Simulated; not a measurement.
# GeN: properties of a relaxed candidate, part 3 of 3

This session takes a relaxed cell of GeN and sets out to compute bands, density of states and charges, tighten the relaxation, compute its phonons and get its elastic tensor.

DFT PBE, scalar-relativistic, plane waves, PAW.

### 4 Phonons at the zone centre

Input file input.yaml:

```yaml
crystal:
  lattice:
    - [-1.5474963412, 3.8314407647, 2.5704372883]
    - [1.5474963412, -3.8314407647, 2.5704372883]
    - [1.5474963412, 3.8314407647, -2.5704372883]
  atoms:
    - { symbol: Ge, position: [0.2705434537, 0.6059769245, 0.6645665293] }
    - { symbol: Ge, position: [0.9414103952, 0.6059769245, 0.3354334707] }
    - { symbol: "N", position: [0.0117199347, 0.262739693, 0.7489802417] }
    - { symbol: "N", position: [0.5137594514, 0.262739693, 0.2510197583] }
basis:
  ecutwfc: 420
kpoints:
  mp_grid: { grid: [10, 10, 10] }
hamiltonian:
  xc: pbe
scf:
  occupations: { method: fixed }
output:
  eigenvalues: true
phonons:
  method: dfpt
  dielectric: true
  rigid_motions: translations
  eigenvectors: true
```

Run with:

```bash
$ dft run input.yaml --threads 1 --pin off --max-ram 2560MiB --backend cpu --events-out ev --progress --plain --runs-dir out
```

The log of the run:

```text
Warning: RAYON_NUM_THREADS=1 ignored (pool sized by the plan → 1); use --threads N
Engine: dft, aarch64-unknown-linux-gnu
Pseudopotentials: kind: paw
Pseudopotential: Ge, paw, valence charge 14, recommended cutoff 420 eV (normal), Ge.paw
Pseudopotential: N, paw, valence charge 5, recommended cutoff 420 eV (normal), N.paw
Functional definition: PBE
  parameter kappa = 0.804
  parameter beta = 0.06672455060314922
  exchange = pbe_x(kappa = kappa, mu = beta*pi^2/3)
  correlation = pbe_c(beta = beta)
Crystal: 4 atoms, lattice volume = 60.962 Å³
Basis set: ecut = 420 eV, 1189 PW (Γ), exchange–correlation on 72×72×72 points (8 copies of the dense FFT grid, shifted against one another)
Bands: 23, of which v1, the nominal top of the filled ones, is band 19 counted from 1 (18 counted from 0)
Symmetry: 4 space group operations
k-points: 504 of 1000 (irreducible under 1 space group operation, time reversal used)
Non-local potential: Ge, projectors of the file, l = 0: 2, l = 1: 2, l = 2: 3, l = 3: 1
Non-local potential: N, projectors of the file, l = 0: 2, l = 1: 2, l = 2: 1
PAW form: soft (Blöchl's): semilocal exchange-correlation on the pseudo side does not see the compensation charge
PAW one-centre angular grid: Ge, 590 points (default); XC on 64 Gauss nodes
PAW one-centre angular grid: N, 110 points (default); XC on 64 Gauss nodes
Initial density: superposition of atomic densities (neutral atoms: chi_scale 0, normalization atom), corrected by the library's trained network
Initial wavefunctions: pseudopotential atomic-orbital guess
Functional: x = pbe(κ = 0.804, μ = 0.2195149727645171), c = pbe(β = 0.06672455060314922)
SCF iter   1: F=—  HF=-9357.653754 eV  |F-HF|=—  |Δ(HF+E_count)|=         —  Δρ=4.93e-3  dr2=9.92e-3  ethr=1.77e-3  ⟨swp⟩=5.0  Hψ=45222  notcnv=0  defer=1004
preconditioner: auto → none  [insulator: Δε(μ)=0.670 eV  Ē_g=20.996 eV  n_scr=16 (ndim 8)  ℏωp=29.3 eV  f_vac=0.145  ε∞_Penn≈2.9]
SCF iter   2: F=—  HF=-9357.651276 eV  |F-HF|=—  |Δ(HF+E_count)|=   2.48e-3  Δρ=2.52e-3  dr2=2.39e-3  ethr=2.61e-5  ⟨swp⟩=2.5  Hψ=23798  notcnv=0  defer=1006
SCF iter   3: F=—  HF=-9357.650979 eV  |F-HF|=—  |Δ(HF+E_count)|=   2.97e-4  Δρ=1.13e-3  dr2=3.68e-4  ethr=6.29e-6  ⟨swp⟩=2.0  Hψ=16610  notcnv=0  defer=1008
SCF iter   4: F=—  HF=-9357.651072 eV  |F-HF|=—  |Δ(HF+E_count)|=   9.26e-5  Δρ=3.96e-4  dr2=4.13e-5  ethr=9.70e-7  ⟨swp⟩=3.0  Hψ=22123  notcnv=0  defer=1008
SCF iter   5: F=—  HF=-9357.651085 eV  |F-HF|=—  |Δ(HF+E_count)|=   1.31e-5  Δρ=1.00e-4  dr2=2.83e-6  ethr=1.09e-7  ⟨swp⟩=2.0  Hψ=20829  notcnv=0  defer=2
SCF iter   6: F=—  HF=-9357.651088 eV  |F-HF|=—  |Δ(HF+E_count)|=   2.72e-6  Δρ=1.47e-5  dr2=7.73e-8  ethr=7.45e-9  ⟨swp⟩=2.0  Hψ=21168  notcnv=0  defer=1
SCF iter   7: F=—  HF=-9357.651088 eV  |F-HF|=—  |Δ(HF+E_count)|=   1.90e-7  Δρ=1.66e-6  dr2=1.05e-9  ethr=2.03e-10  ⟨swp⟩=2.0  Hψ=16128  notcnv=0  defer=1
SCF iter   8: F=-9357.651088 eV  HF=-9357.651088 eV  |F-HF|=1.82e-11  |Δ(HF+E_count)|=   1.36e-9  Δρ=2.02e-7  dr2=1.57e-11  ethr=1.00e-12  ⟨swp⟩=9.1  Hψ=69376  notcnv=0
SCF 1 converged in 8 iterations: F = -9357.651088 eV  dr2 = 1.57e-11
NSCF: frozen V_eff on 5 k-points
DFPT response loops at Γ: preconditioner auto → Resta (q_TF=auto, 2.522 Å⁻¹)  ε∞=9.6 (no band partly filled); β = 1.00, the filter's whole step (`scf.mixing.beta` (0.50) is not read by the response loops at its default; to damp them type it under 1.00, their step now; it binds the ground state too); Broyden in place of MSR1
the run's response loops start from zero, take more passes and end by a threshold: the memory limit or budget leaves too little room for the subspace of the ground state's own states beside the solves, or none could be made (phonons.method)
WARN: field response: the 10×10×10 k-mesh looks too coarse for the field response at k = (-0.5000, -0.5000, -0.5000), direct gap 0.651 eV: take ε∞, Z* and everything formed from them as unconverged in the mesh. The response there varies over an interband length of 4.56 Å as this mesh's differences read it, which a coarse mesh reads short; the mesh's real-space period, 48.7 Å, is under 14 times that, 63.8 Å: for the points inside a basis there was no room: the run's memory limit does not hold the making of the basis; else type a denser kpoints.mp_grid, and compare
```

It took 18 min on 1 thread of Arm Neoverse V1, shared host.

The run hit its time limit, so its numbers aren't used.

### 5 Elastic constants, atoms relaxed

Edit input.yaml of step 4 so:

```diff
@@ -19,7 +19,8 @@
 output:
+  forces: true
+  stress: true
   eigenvalues: true
-phonons:
-  method: dfpt
-  dielectric: true
-  rigid_motions: translations
-  eigenvectors: true
+  polarization: {}
+elastic:
+  mode: relaxed_ion
+  stencil: two_point
```

Run with:

```bash
$ dft run input.yaml --threads 1 --pin off --max-ram 2560MiB --backend cpu --events-out ev --progress --plain --runs-dir out
```

The log of the run:

```text
Warning: RAYON_NUM_THREADS=1 ignored (pool sized by the plan → 1); use --threads N
[... 9 set-up lines as earlier in the session ...]
Crystal: 4 atoms, lattice volume = 60.962 Å³
Basis set: ecut = 420 eV, 1189 PW (Γ), exchange–correlation on 72×72×72 points (8 copies of the dense FFT grid, shifted against one another)
Bands: 23, of which v1, the nominal top of the filled ones, is band 19 counted from 1 (18 counted from 0)
[... 2 set-up lines as earlier in the session ...]
k-points: 171 of 1000 (time reversal used)
[... 8 set-up lines as earlier in the session ...]
SCF iter   1: F=—  HF=-9357.653746 eV  |F-HF|=—  |Δ(HF+E_count)|=         —  Δρ=4.93e-3  dr2=9.92e-3  ethr=1.77e-3  ⟨swp⟩=5.0  Hψ=15348  notcnv=0  defer=340
preconditioner: auto → none  [insulator: Δε(μ)=0.670 eV  Ē_g=20.996 eV  n_scr=16 (ndim 8)  ℏωp=29.3 eV  f_vac=0.145  ε∞_Penn≈2.9]
SCF iter   2: F=—  HF=-9357.651265 eV  |F-HF|=—  |Δ(HF+E_count)|=   2.48e-3  Δρ=2.52e-3  dr2=2.39e-3  ethr=2.61e-5  ⟨swp⟩=2.5  Hψ=8078  notcnv=0  defer=341
SCF iter   3: F=—  HF=-9357.650969 eV  |F-HF|=—  |Δ(HF+E_count)|=   2.96e-4  Δρ=1.13e-3  dr2=3.68e-4  ethr=6.28e-6  ⟨swp⟩=2.0  Hψ=5631  notcnv=0  defer=342
SCF iter   4: F=—  HF=-9357.651061 eV  |F-HF|=—  |Δ(HF+E_count)|=   9.26e-5  Δρ=3.96e-4  dr2=4.13e-5  ethr=9.69e-7  ⟨swp⟩=3.0  Hψ=7501  notcnv=0  defer=342
SCF iter   5: F=—  HF=-9357.651085 eV  |F-HF|=—  |Δ(HF+E_count)|=   2.31e-5  Δρ=1.00e-4  dr2=2.84e-6  ethr=1.09e-7  ⟨swp⟩=2.0  Hψ=7044  notcnv=0  defer=2
SCF iter   6: F=—  HF=-9357.651088 eV  |F-HF|=—  |Δ(HF+E_count)|=   3.00e-6  Δρ=1.47e-5  dr2=7.73e-8  ethr=7.48e-9  ⟨swp⟩=2.0  Hψ=7182  notcnv=0  defer=1
SCF iter   7: F=—  HF=-9357.651088 eV  |F-HF|=—  |Δ(HF+E_count)|=   1.89e-7  Δρ=1.67e-6  dr2=1.06e-9  ethr=2.03e-10  ⟨swp⟩=2.0  Hψ=5472  notcnv=0  defer=1
SCF iter   8: F=—  HF=-9357.651088 eV  |F-HF|=—  |Δ(HF+E_count)|=   1.38e-9  Δρ=2.00e-7  dr2=1.57e-11  ethr=2.80e-12  ⟨swp⟩=2.0  Hψ=7182  notcnv=0  defer=1
SCF iter   9: F=—  HF=-9357.651088 eV  |F-HF|=—  |Δ(HF+E_count)|=  2.55e-11  Δρ=3.68e-8  dr2=4.51e-13  ethr=4.13e-14 (applied; sched 1.00e-12)  ⟨swp⟩=3.0  Hψ=7663  notcnv=0  defer=1
SCF iter  10: F=-9357.651088 eV  HF=-9357.651088 eV  |F-HF|=1.82e-12  |Δ(HF+E_count)|=  1.82e-12  Δρ=4.92e-9  dr2=1.10e-14  ethr=1.00e-12  ⟨swp⟩=7.0  Hψ=18103  notcnv=0
SCF 1 converged in 10 iterations: F = -9357.651088 eV  dr2 = 1.10e-14
relax step   1: F+E_penalty+E_count = -9357.65108773 eV  Δ(F+E_penalty+E_count) = +0.000e0 eV  max|allowed force component| = 3.805e-4 eV/Å  Δτ_max = 0.0000 Å  (10 SCF iters, accepted)
[... 2 set-up lines as earlier in the session ...]
iter 1 solved again at ethr=2.12e-7 eV; its pass at ethr=3.10e-3 eV (dr2=8.05e-5 eV) is discarded
SCF iter   1: F=—  HF=-9357.651081 eV  |F-HF|=—  |Δ(HF+E_count)|=         —  Δρ=1.77e-4  dr2=9.00e-6  ethr=2.12e-7  ⟨swp⟩=2.5  Hψ=24199  notcnv=0  defer=341
preconditioner: auto → none  [insulator: Δε(μ)=0.651 eV  Ē_g=21.003 eV  n_scr=16 (ndim 8)  ℏωp=29.3 eV  f_vac=0.149  ε∞_Penn≈2.9]
SCF iter   2: F=—  HF=-9357.651088 eV  |F-HF|=—  |Δ(HF+E_count)|=   7.02e-6  Δρ=6.45e-5  dr2=8.59e-7  ethr=2.37e-8  ⟨swp⟩=2.1  Hψ=7007  notcnv=0  defer=131
SCF iter   3: F=—  HF=-9357.651088 eV  |F-HF|=—  |Δ(HF+E_count)|=   5.30e-7  Δρ=2.90e-5  dr2=2.96e-7  ethr=2.26e-9  ⟨swp⟩=2.9  Hψ=7157  notcnv=0  defer=4
SCF iter   4: F=—  HF=-9357.651088 eV  |F-HF|=—  |Δ(HF+E_count)|=   3.71e-8  Δρ=9.90e-6  dr2=1.52e-8  ethr=7.78e-10  ⟨swp⟩=2.0  Hψ=5356  notcnv=0  defer=4
SCF iter   5: F=—  HF=-9357.651088 eV  |F-HF|=—  |Δ(HF+E_count)|=   2.26e-8  Δρ=1.31e-6  dr2=4.96e-10  ethr=4.00e-11  ⟨swp⟩=2.0  Hψ=7154  notcnv=0  defer=4
SCF iter   6: F=—  HF=-9357.651088 eV  |F-HF|=—  |Δ(HF+E_count)|=   1.47e-9  Δρ=3.12e-7  dr2=4.99e-11  ethr=1.31e-12  ⟨swp⟩=2.0  Hψ=7182  notcnv=0  defer=4
SCF iter   7: F=—  HF=-9357.651088 eV  |F-HF|=—  |Δ(HF+E_count)|=  5.46e-12  Δρ=4.52e-8  dr2=7.00e-13  ethr=1.31e-13 (applied; sched 1.00e-12)  ⟨swp⟩=2.0  Hψ=7182  notcnv=0  defer=4
SCF iter   8: F=-9357.651088 eV  HF=-9357.651088 eV  |F-HF|=1.82e-12  |Δ(HF+E_count)|=  1.82e-12  Δρ=1.20e-8  dr2=5.58e-14  ethr=1.00e-12  ⟨swp⟩=5.0  Hψ=15189  notcnv=0
SCF 2 converged in 8 iterations: F = -9357.651088 eV  dr2 = 5.58e-14
relax step   2: F+E_penalty+E_count = -9357.65108774 eV  Δ(F+E_penalty+E_count) = -7.683e-9 eV  max|allowed force component| = 9.874e-5 eV/Å  Δτ_max = 0.0000 Å  (8 SCF iters, accepted)
[... 1 set-up line as earlier in the session ...]
iter 1 solved again at ethr=1.47e-12 eV; its pass at ethr=3.10e-3 eV (dr2=5.60e-10 eV) is discarded
SCF iter   1: F=—  HF=-9357.651077 eV  |F-HF|=—  |Δ(HF+E_count)|=         —  Δρ=1.59e-6  dr2=6.43e-10  ethr=1.47e-12  ⟨swp⟩=3.0  Hψ=18231  notcnv=0  defer=3
SCF iter   2: F=—  HF=-9357.651088 eV  |F-HF|=—  |Δ(HF+E_count)|=   1.06e-5  Δρ=7.80e-7  dr2=1.27e-10  ethr=1.47e-12  ⟨swp⟩=2.0  Hψ=7182  notcnv=0  defer=3
SCF iter   3: F=—  HF=-9357.651088 eV  |F-HF|=—  |Δ(HF+E_count)|=  1.82e-12  Δρ=3.68e-7  dr2=3.63e-11  ethr=3.34e-13 (applied; sched 1.00e-12)  ⟨swp⟩=2.0  Hψ=5354  notcnv=0  defer=3
SCF iter   4: F=—  HF=-9357.651088 eV  |F-HF|=—  |Δ(HF+E_count)|=  3.64e-12  Δρ=9.59e-8  dr2=2.26e-12  ethr=9.54e-14 (applied; sched 1.00e-12)  ⟨swp⟩=2.0  Hψ=5329  notcnv=0  defer=3
SCF iter   5: F=-9357.651088 eV  HF=-9357.651088 eV  |F-HF|=3.64e-12  |Δ(HF+E_count)|=    0.00e0  Δρ=2.14e-8  dr2=7.45e-14  ethr=1.00e-12  ⟨swp⟩=3.0  Hψ=17260  notcnv=0
SCF 3 converged in 5 iterations: F = -9357.651088 eV  dr2 = 7.45e-14
relax step   3: F+E_penalty+E_count = -9357.65108774 eV  Δ(F+E_penalty+E_count) = -1.033e-9 eV  max|allowed force component| = 6.254e-5 eV/Å  Δτ_max = 0.0000 Å  (5 SCF iters, accepted)
[... from here on, the SCF cycles and remarks between the steps are left out ...]
relax step   4: F+E_penalty+E_count = -9357.65108774 eV  Δ(F+E_penalty+E_count) = -7.221e-10 eV  max|allowed force component| = 2.396e-6 eV/Å  Δτ_max = 0.0000 Å  (6 SCF iters, accepted)
relax step   1: F+E_penalty+E_count = -9357.65080856 eV  Δ(F+E_penalty+E_count) = +0.000e0 eV  max|allowed force component| = 2.287e-2 eV/Å  Δτ_max = 0.0000 Å  (10 SCF iters, accepted)
relax step   2: F+E_penalty+E_count = -9357.65084136 eV  Δ(F+E_penalty+E_count) = -3.280e-5 eV  max|allowed force component| = 1.008e-2 eV/Å  Δτ_max = 0.0006 Å  (8 SCF iters, accepted)
relax step   3: F+E_penalty+E_count = -9357.65085071 eV  Δ(F+E_penalty+E_count) = -9.351e-6 eV  max|allowed force component| = 1.818e-3 eV/Å  Δτ_max = 0.0009 Å  (8 SCF iters, accepted)
relax step   4: F+E_penalty+E_count = -9357.65085193 eV  Δ(F+E_penalty+E_count) = -1.221e-6 eV  max|allowed force component| = 8.456e-4 eV/Å  Δτ_max = 0.0005 Å  (8 SCF iters, accepted)
relax step   5: F+E_penalty+E_count = -9357.65085213 eV  Δ(F+E_penalty+E_count) = -1.986e-7 eV  max|allowed force component| = 1.584e-4 eV/Å  Δτ_max = 0.0003 Å  (7 SCF iters, accepted)
relax step   6: F+E_penalty+E_count = -9357.65085214 eV  Δ(F+E_penalty+E_count) = -7.180e-9 eV  max|allowed force component| = 5.784e-6 eV/Å  Δτ_max = 0.0001 Å  (6 SCF iters, accepted)
relax step   1: F+E_penalty+E_count = -9357.65080831 eV  Δ(F+E_penalty+E_count) = +0.000e0 eV  max|allowed force component| = 2.252e-2 eV/Å  Δτ_max = 0.0000 Å  (10 SCF iters, accepted)
relax step   2: F+E_penalty+E_count = -9357.65084028 eV  Δ(F+E_penalty+E_count) = -3.196e-5 eV  max|allowed force component| = 9.809e-3 eV/Å  Δτ_max = 0.0006 Å  (8 SCF iters, accepted)
relax step   3: F+E_penalty+E_count = -9357.65084918 eV  Δ(F+E_penalty+E_count) = -8.909e-6 eV  max|allowed force component| = 1.786e-3 eV/Å  Δτ_max = 0.0008 Å  (8 SCF iters, accepted)
relax step   4: F+E_penalty+E_count = -9357.65085033 eV  Δ(F+E_penalty+E_count) = -1.146e-6 eV  max|allowed force component| = 7.831e-4 eV/Å  Δτ_max = 0.0005 Å  (8 SCF iters, accepted)
relax step   5: F+E_penalty+E_count = -9357.65085050 eV  Δ(F+E_penalty+E_count) = -1.670e-7 eV  max|allowed force component| = 1.604e-4 eV/Å  Δτ_max = 0.0002 Å  (7 SCF iters, accepted)
relax step   6: F+E_penalty+E_count = -9357.65085050 eV  Δ(F+E_penalty+E_count) = -5.710e-9 eV  max|allowed force component| = 5.199e-6 eV/Å  Δτ_max = 0.0000 Å  (6 SCF iters, accepted)
relax step   1: F+E_penalty+E_count = -9357.65096045 eV  Δ(F+E_penalty+E_count) = +0.000e0 eV  max|allowed force component| = 9.512e-3 eV/Å  Δτ_max = 0.0000 Å  (10 SCF iters, accepted)
relax step   2: F+E_penalty+E_count = -9357.65098107 eV  Δ(F+E_penalty+E_count) = -2.062e-5 eV  max|allowed force component| = 5.728e-3 eV/Å  Δτ_max = 0.0015 Å  (9 SCF iters, accepted)
relax step   3: F+E_penalty+E_count = -9357.65099252 eV  Δ(F+E_penalty+E_count) = -1.145e-5 eV  max|allowed force component| = 2.247e-3 eV/Å  Δτ_max = 0.0022 Å  (9 SCF iters, accepted)
relax step   4: F+E_penalty+E_count = -9357.65099315 eV  Δ(F+E_penalty+E_count) = -6.350e-7 eV  max|allowed force component| = 6.247e-4 eV/Å  Δτ_max = 0.0005 Å  (8 SCF iters, accepted)
SCF iter   1: F=—  HF=-9357.650983 eV  |F-HF|=—  |Δ(HF+E_count)|=         —  Δρ=8.03e-6  dr2=1.79e-8  ethr=4.57e-10  ⟨swp⟩=5.0  Hψ=19826  notcnv=0
SCF iter   2: F=—  HF=-9357.650993 eV  |F-HF|=—  |Δ(HF+E_count)|=   1.05e-5  Δρ=3.63e-6  dr2=3.01e-9  ethr=4.72e-11  ⟨swp⟩=2.4  Hψ=7302  notcnv=0
SCF iter   3: F=—  HF=-9357.650993 eV  |F-HF|=—  |Δ(HF+E_count)|=  2.76e-10  Δρ=1.79e-6  dr2=1.39e-9  ethr=7.92e-12  ⟨swp⟩=2.0  Hψ=5419  notcnv=0
SCF iter   4: F=—  HF=-9357.650993 eV  |F-HF|=—  |Δ(HF+E_count)|=  2.55e-10  Δρ=4.85e-7  dr2=4.18e-11  ethr=3.66e-12  ⟨swp⟩=2.0  Hψ=5294  notcnv=0
SCF iter   5: F=—  HF=-9357.650993 eV  |F-HF|=—  |Δ(HF+E_count)|=  1.82e-11  Δρ=8.08e-8  dr2=1.40e-12  ethr=1.10e-13 (applied; sched 1.00e-12)  ⟨swp⟩=2.0  Hψ=6958  notcnv=0
SCF iter   6: F=—  HF=-9357.650993 eV  |F-HF|=—  |Δ(HF+E_count)|=    0.00e0  Δρ=2.46e-8  dr2=1.17e-13  ethr=3.67e-15 (applied; sched 1.00e-12)  ⟨swp⟩=2.0  Hψ=7074  notcnv=0
SCF iter   7: F=-9357.650993 eV  HF=-9357.650993 eV  |F-HF|=0.00e0  |Δ(HF+E_count)|=    0.00e0  Δρ=3.52e-9  dr2=3.92e-15  ethr=1.00e-12  ⟨swp⟩=4.0  Hψ=12230  notcnv=0
SCF 24 converged in 7 iterations: F = -9357.650993 eV  dr2 = 3.92e-15
relax step   5: F+E_penalty+E_count = -9357.65099317 eV  Δ(F+E_penalty+E_count) = -1.927e-8 eV  max|allowed force component| = 3.109e-4 eV/Å  Δτ_max = 0.0000 Å  (7 SCF iters, accepted)
SCF iter   1: F=—  HF=-9357.650983 eV  |F-HF|=—  |Δ(HF+E_count)|=         —  Δρ=2.08e-6  dr2=1.32e-9  ethr=3.12e-11  ⟨swp⟩=5.0  Hψ=19828  notcnv=0
Step cancelled. What follows is not a result of the run: it is the report of the last solve that finished, which converged after 7 SCF iterations.
Free energy (F): -9357.650993 eV
Harris-Foulkes:  -9357.650993 eV  (|F-HF|=0.00e0)
Internal energy: -9357.650993 eV  (E = F + TS)
E sigma→0 (E₀):  -9357.650993 eV
Fermi energy:    8.065003 eV
--- Per-component energies (eV) ---
  E_band       = -326.771309
  E_kinetic    = 484.056944
  E_local      = -5728.348329  (includes V_loc(G=0)·N_el)
  E_nonlocal   = 935.132029
  E_hartree    = 2468.408588
  E_xc         = -269.757465
  E_vxc        = -280.201826  (∫ρ·V_xc dr)
  E_paw        = -4300.543457  (= ΣΔE_a)
  E_vpaw       = -674.227996  (= ΣTr[D̂ρ^β])
  E_aug_tail   = 0.000692  (compensation charges beyond the density's cutoff)
  E_ewald      = -2946.599996
  E_smearing   = -0.000000  (= −TS)
  E_closure    = -0.000000  (closes the sum)
  Σ components = -9357.650993   (vs F -9357.650993, Δ=0.00e0)
--- Forces (eV/Å), atoms counted from 1 ---
  atom   1  Ge     0.00000000    -0.00008527    -0.00031088
  atom   2  Ge     0.00000000     0.00008527    -0.00031088
  atom   3  N      0.00000000    -0.00016464     0.00031084
  atom   4  N      0.00000000     0.00016464     0.00031084
  max |Σ_I F_I| component: 7.48e-8 eV/Å
End of that report.
Error: SIGTERM received: cancelled by the caller after 1 completed SCF iterations
```

It took 10 min on 1 thread of Arm Neoverse V1, shared host.

The run hit its time limit, so its numbers aren't used.

### 6 Outcome

What follows sums up all 3 parts.

| quantity | value |
| --- | --- |
| gap | 0.61 eV, indirect on the path |
| Bader charges | Ge +1.53, N -1.53 e |

The gap is 0.61 eV, with the valence top between X and F0 and the conduction bottom at X on the path. Of the projected weight, the top eV of the valence band is N 2p (70 %) and Ge 4p (17 %), and the lowest eV of the conduction band Ge 4p (33 %) and Ge 4s (33 %). 
